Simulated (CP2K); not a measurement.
# PBE/TZV2P-MOLOPT-PBE-GTH (core potential) run of YF3 (SMILES [F][Y]([F])[F])

What is the vertical singlet–triplet gap of YF3 at PBE/TZV2P-MOLOPT-PBE-GTH (core potential)? 

The calculation is run with CP2K 2026.2.

2 further runs of the same task are left out: 1 that didn't finish, 1 set aside as unsound or not needed.

## (1) The molecule

YF3 has 4 atoms, charge 0, and is taken as a singlet. SMILES: `[F][Y]([F])[F]`. Geometry: relaxed at PBE0-D4/def2-TZVP.

Bond lengths: F1–Y2 1.997 Å, Y2–F3 1.997 Å, Y2–F4 1.997 Å. Angles: F1–Y2–F3 120.0°, F1–Y2–F4 120.0°, F3–Y2–F4 120.0°.

## (2) A single-point energy at PBE/TZV2P-MOLOPT-PBE-GTH (core potential)

mol.inp reads:

```
&FORCE_EVAL
 METHOD QS
 &DFT
  BASIS_SET_FILE_NAME BASIS_MOLOPT_UZH
  POTENTIAL_FILE_NAME POTENTIAL_UZH
  CHARGE 0
  MULTIPLICITY 1
  &QS
   METHOD GPW
   EPS_DEFAULT 1.0E-10
  &END QS
  ! plane-wave cutoff in Ry
  &MGRID
   CUTOFF 400
   REL_CUTOFF 50
   NGRIDS 4
  &END MGRID
  ! cluster boundary conditions
  &POISSON
   PERIODIC NONE
   POISSON_SOLVER MULTIPOLE
  &END POISSON
  ! self-consistent field
  &SCF
   SCF_GUESS ATOMIC
   EPS_SCF 1.0E-06
   MAX_SCF 40
   &OT ON
    MINIMIZER CG
    PRECONDITIONER FULL_ALL
   &END OT
   &OUTER_SCF
    EPS_SCF 1.0E-06
    MAX_SCF 8
   &END OUTER_SCF
  &END SCF
  ! functional
  &XC
   &XC_FUNCTIONAL PBE
   &END XC_FUNCTIONAL
  &END XC
  ! extra output
  &PRINT
   &MOMENTS
    PERIODIC F
    REFERENCE COM
    MAX_MOMENT 1
   &END MOMENTS
   &MO_CUBES
    NLUMO 5
    NHOMO -1
    WRITE_CUBE F
   &END MO_CUBES
   &HIRSHFELD OFF
   &END HIRSHFELD
  &END PRINT
 &END DFT
 &SUBSYS
  ! vacuum box
  &CELL
   ABC [angstrom] 8.5 10 10.3
   PERIODIC NONE
  &END CELL
  &COORD
   UNIT bohr
   F     -0.1383280     0.8122043     3.6653128
   Y      0.0257003    -0.0287238    -0.0092597
   F      1.5450401    -3.2945485    -1.1319459
   F     -1.3275326     2.3971176    -2.5624686
  &END COORD
  &TOPOLOGY
   &CENTER_COORDINATES
   &END CENTER_COORDINATES
  &END TOPOLOGY
  &KIND F
   BASIS_SET TZV2P-MOLOPT-PBE-GTH-q7
   POTENTIAL GTH-PBE-q7
  &END KIND
  &KIND Y
   BASIS_SET TZV2P-MOLOPT-PBE-GTH-q11
   POTENTIAL GTH-PBE-q11
  &END KIND
 &END SUBSYS
&END FORCE_EVAL
&GLOBAL
 PROJECT mol
 RUN_TYPE ENERGY
 PRINT_LEVEL MEDIUM
&END GLOBAL
```

Command:

```console
$ OMP_NUM_THREADS=1 cp2k.psmp -i mol.inp > mol.out 2>&1
```

What it wrote:

```text
CP2K| version string:                                       CP2K version 2026.2
[...]
 GLOBAL| Method name                                                        CP2K
[...]
 GLOBAL| Run type                                                         ENERGY
[...]
 DFT| Spin restricted Kohn-Sham (RKS) calculation                            RKS
 DFT| Multiplicity                                                             1
[...]
 DFT| Charge                                                                   0
[...]
 FUNCTIONAL| PBE:
 QS| Method:                                                                 GPW
[...]
 QS| Density cutoff [a.u.]:                                                200.0
[...]
 QS| Relative density cutoff [a.u.]:                                        25.0
[...]
                             - Atoms:                                          4
[...]
                             - Spherical basis functions:                    129
[...]
 Number of electrons:                                                         32
[...]
     1 OT CG       0.15E+00    1.2     0.10254868      -109.2641252623 -1.09E+02
[...]
    29 OT CG       0.91E-01    1.2     0.00000064      -111.1462561847 -2.14E-10
  *** SCF run converged in    29 steps ***
[...]
  Overlap energy of the core charge distribution:               0.00000000002854
  Self energy of the core charge distribution:               -264.88764087321550
  Core Hamiltonian energy:                                     70.47888190571180
  Hartree energy:                                             102.42346298310504
  Exchange-correlation energy:                                -19.16096020029412
  Total energy:                                              -111.14625618466425
[...]
                     Mulliken Population Analysis
 #  Atom  Element  Kind  Atomic population                           Net charge
       1     F        1          7.577754                             -0.577754
       2     Y        2          9.265997                              1.734003
       3     F        1          7.577886                             -0.577886
       4     F        1          7.578364                             -0.578364
 # Total charge                             32.000000                 -0.000000
[...]
  Dipole moment [Debye]
    X=  0.1816150E-02 Y= -0.2887696E-02 Z= -0.6595412E-02  Total=      0.0074254
[...]
 WARNING : did not converge in ot_eigensolver
 number of iterations          299  exceeded maximum
 current gradient / target gradient   1.1705543939645345E-003  /    1.0000000000000001E-005
[...]
 HOMO - LUMO gap [eV] :    5.523928
 ENERGY| Total FORCE_EVAL ( QS ) energy [hartree]           -111.146256184664253
[...]
```

Run time: 59 s. Hardware: 1 thread of Intel Xeon Platinum 8488C (Sapphire Rapids), shared host; peak memory 0.76 GiB.

## (3) The triplet

molecule.xyz reads:

```xyz
4

F     -0.073200     0.429800     1.939600
Y      0.013600    -0.015200    -0.004900
F      0.817600    -1.743400    -0.599000
F     -0.702500     1.268500    -1.356000
```

gas.inp reads:

```
&GLOBAL
  PROJECT gas
  RUN_TYPE ENERGY
  PRINT_LEVEL MEDIUM
&END GLOBAL

&FORCE_EVAL
  METHOD QUICKSTEP
  &DFT
    BASIS_SET_FILE_NAME BASIS_MOLOPT_UZH
    POTENTIAL_FILE_NAME POTENTIAL_UZH
    CHARGE 0
    MULTIPLICITY 3
    UKS T
    &QS
      METHOD GPW
      EPS_DEFAULT 1.0E-10
    &END QS
    &MGRID
      CUTOFF 400
      REL_CUTOFF 50
      NGRIDS 4
    &END MGRID
    &POISSON
      PERIODIC NONE
      POISSON_SOLVER MULTIPOLE
    &END POISSON
    &SCF
      SCF_GUESS ATOMIC
      EPS_SCF 1.0E-06
      MAX_SCF 40
      &OT ON
        MINIMIZER DIIS
        PRECONDITIONER FULL_SINGLE_INVERSE
      &END OT
      &OUTER_SCF
        EPS_SCF 1.0E-06
        MAX_SCF 5
      &END OUTER_SCF
    &END SCF
    &XC
      &XC_FUNCTIONAL PBE
      &END XC_FUNCTIONAL
    &END XC
    &PRINT
      &MOMENTS
        PERIODIC F
        REFERENCE COM
        MAX_MOMENT 1
      &END MOMENTS
      &MO_CUBES
        NLUMO 5
        NHOMO -1
        WRITE_CUBE F
      &END MO_CUBES
      &HIRSHFELD OFF
      &END HIRSHFELD
    &END PRINT
  &END DFT
  &SUBSYS
    &CELL
      ABC [angstrom] 8.5 10 10.3
      PERIODIC NONE
    &END CELL
    &TOPOLOGY
      COORD_FILE_NAME molecule.xyz
      COORD_FILE_FORMAT XYZ
      &CENTER_COORDINATES
      &END CENTER_COORDINATES
    &END TOPOLOGY
    &KIND F
      BASIS_SET TZV2P-MOLOPT-PBE-GTH-q7
      POTENTIAL GTH-PBE-q7
    &END KIND
    &KIND Y
      BASIS_SET TZV2P-MOLOPT-PBE-GTH-q11
      POTENTIAL GTH-PBE-q11
    &END KIND
  &END SUBSYS
&END FORCE_EVAL
```

Command:

```console
$ OMP_NUM_THREADS=1 cp2k.psmp -i gas.inp -o gas.out
```

What it wrote:

```text
CP2K| version string:                                       CP2K version 2026.2
[...]
 GLOBAL| Method name                                                        CP2K
[...]
 GLOBAL| Run type                                                         ENERGY
[...]
 DFT| Spin unrestricted (spin-polarized) Kohn-Sham calculation               UKS
 DFT| Multiplicity                                                             3
[...]
 DFT| Charge                                                                   0
[...]
 FUNCTIONAL| PBE:
 QS| Method:                                                                 GPW
[...]
 QS| Density cutoff [a.u.]:                                                200.0
[...]
 QS| Relative density cutoff [a.u.]:                                        25.0
[...]
                             - Atoms:                                          4
[...]
                             - Spherical basis functions:                    129
[...]
 Number of electrons:                                                         17
[...]
     1 OT DIIS     0.80E-01    1.9     0.05351100      -109.4218545918 -1.09E+02
[...]
    12 OT DIIS     0.80E-01    1.8     0.00000086      -110.9329072769 -1.35E-09
  *** SCF run converged in    12 steps ***
[...]
  Overlap energy of the core charge distribution:               0.00000000002854
  Self energy of the core charge distribution:               -264.88764087321550
  Core Hamiltonian energy:                                     70.35642106328828
  Hartree energy:                                             102.60056157969792
  Exchange-correlation energy:                                -19.00224904671758
  Total energy:                                              -110.93290727691834
[...]
                     Mulliken Population Analysis
 #  Atom  Element  Kind  Atomic population (alpha,beta) Net charge  Spin moment
       1     F        1         3.849248     3.524255    -0.373503     0.324992
       2     Y        2         5.453092     4.431478     1.115430     1.021614
       3     F        1         3.848030     3.519316    -0.367346     0.328714
       4     F        1         3.849630     3.524951    -0.374582     0.324679
 # Total charge and spin       17.000000    15.000000     0.000000     2.000000
[...]
  Dipole moment [Debye]
    X= -0.1811847E-01 Y=  0.6469946E-01 Z=  0.3293514E-02  Total=      0.0672692
[...]
 HOMO - LUMO gap [eV] :    0.224004
 ENERGY| Total FORCE_EVAL ( QS ) energy [hartree]           -110.932907276918343
[...]
```

It took 3.2 min on 1 thread of Intel Xeon Platinum 8488C (Sapphire Rapids), shared host; peak memory 0.94 GiB.

## (4) What came out

At PBE/TZV2P-MOLOPT-PBE-GTH (core potential):

```
                                        quantity          value
                           singlet: total energy  -111.14626 Eh
                          singlet: dipole moment         0.01 D
                            singlet: HOMO energy       -8.57 eV
                            singlet: LUMO energy       -3.04 eV
                          singlet: HOMO–LUMO gap        5.52 eV
                           triplet: total energy  -110.93291 Eh
                          triplet: dipole moment         0.07 D
     triplet: HOMO energy (highest over α and β)       -3.43 eV
                                   triplet: ⟨S²⟩          2.003
vertical energy of the triplet above the singlet       5.806 eV
```

**Reading.** At this shape the triplet lies 5.81 eV (560 kJ/mol) above the singlet.
